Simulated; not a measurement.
**Cu3P2: one candidate structure**

Where does Cu3P2 go from the start given, Mg3P2 type (Pn-3m, No. 224)?

Computed with an electronic-structure code (DFT PBE, scalar-relativistic, plane waves, PAW, unless a step's input says otherwise).

1 further run of the same task is left out (it didn't finish).

## 1. Starting point

It takes space group Pn-3m (No. 224, cubic). The conventional cell has a = 5.507 Å, b = 5.507 Å, c = 5.507 Å, α = 90.00°, β = 90.00°, γ = 90.00°. Cu (site symmetry -42m) is surrounded by 4 P at 2.38 Å. P (site symmetry -3m) is surrounded by 6 Cu at 2.38 Å.

As a file:

```xyz
10
Lattice="5.5073 0.0000 0.0000 0.0000 5.5073 0.0000 0.0000 0.0000 5.5073" Properties=species:S:1:pos:R:3 pbc="T T T"
Cu    0.0000    2.7537    2.7537
Cu    0.0000    2.7537    0.0000
Cu    2.7537    0.0000    2.7537
Cu    0.0000    0.0000    2.7537
Cu    2.7537    0.0000    0.0000
Cu    2.7537    2.7537    0.0000
P     1.3768    1.3768    1.3768
P     1.3768    4.1305    4.1305
P     4.1305    4.1305    1.3768
P     4.1305    1.3768    4.1305
```

## 2. A first look at the start

File input.yaml:

```yaml
crystal:
  lattice:
    - [5.5073406312, 0.0, 0.0]
    - [0.0, 5.5073406312, 0.0]
    - [0.0, 0.0, 5.5073406312]
  atoms:
    - { symbol: Cu, position: [0.0, 0.5, 0.5] }
    - { symbol: Cu, position: [0.0, 0.5, 0.0] }
    - { symbol: Cu, position: [0.5, 0.0, 0.5] }
    - { symbol: Cu, position: [0.0, 0.0, 0.5] }
    - { symbol: Cu, position: [0.5, 0.0, 0.0] }
    - { symbol: Cu, position: [0.5, 0.5, 0.0] }
    - { symbol: P, position: [0.25, 0.25, 0.25] }
    - { symbol: P, position: [0.25, 0.75, 0.75] }
    - { symbol: P, position: [0.75, 0.75, 0.25] }
    - { symbol: P, position: [0.75, 0.25, 0.75] }
basis:
  ecutwfc: 420
kpoints:
  mp_grid: { grid: [4, 4, 4] }
hamiltonian:
  xc: pbe
scf:
  occupations: { method: gaussian, width: 0.1 }
  lower_state_search: "off"
output:
  forces: true
  stress: true
  eigenvalues: true
```

Run with:

```console
dft run input.yaml --threads 1 --pin off --max-ram 2560MiB --backend cpu --events-out ev --progress --plain --runs-dir out
```

The log of the run, cut to the lines that bear on the results:

```text
[...]
SCF converged after 6 iterations
Free energy (F): -42772.878895 eV
[...]
E sigma→0 (E₀):  -42772.871240 eV
Entropy (-TS):   -0.015310 eV (-1.531 meV/atom)
Fermi energy:    9.555268 eV
[...]
--- Forces (eV/Å), atoms counted from 1 ---
  atom   1  Cu     0.00000000     0.00000000    -0.00000000
  atom   2  Cu     0.00000000    -0.00000000    -0.00000000
  atom   3  Cu    -0.00000000     0.00000000     0.00000000
  atom   4  Cu     0.00000000     0.00000000     0.00000000
  atom   5  Cu    -0.00000000     0.00000000     0.00000000
  atom   6  Cu     0.00000000    -0.00000000    -0.00000000
  atom   7  P     -0.00000000     0.00000000     0.00000000
  atom   8  P     -0.00000000     0.00000000     0.00000000
[...]
--- Stress (GPa, compression-positive) ---
       -6.003916      -0.000000       0.000000
        0.000000      -6.003916       0.000000
        0.000000       0.000000      -6.003916
  P = ⅓ Tr σ = -6.0039 GPa (-60.039 kbar)
--- Band table (eV; the first three rows and the last of 10) ---
[...]
```

It took 7.8 s on 1 thread of Intel Xeon 6975P-C (Granite Rapids), shared host; peak memory 0.47 GiB.

From the probe: pressure -6.0 GPa, largest force 0.00 eV/Å, gap on this mesh none (metal). Stress or forces are large, so a loose relaxation on a coarse mesh comes first.

[end of part 1 of 3]
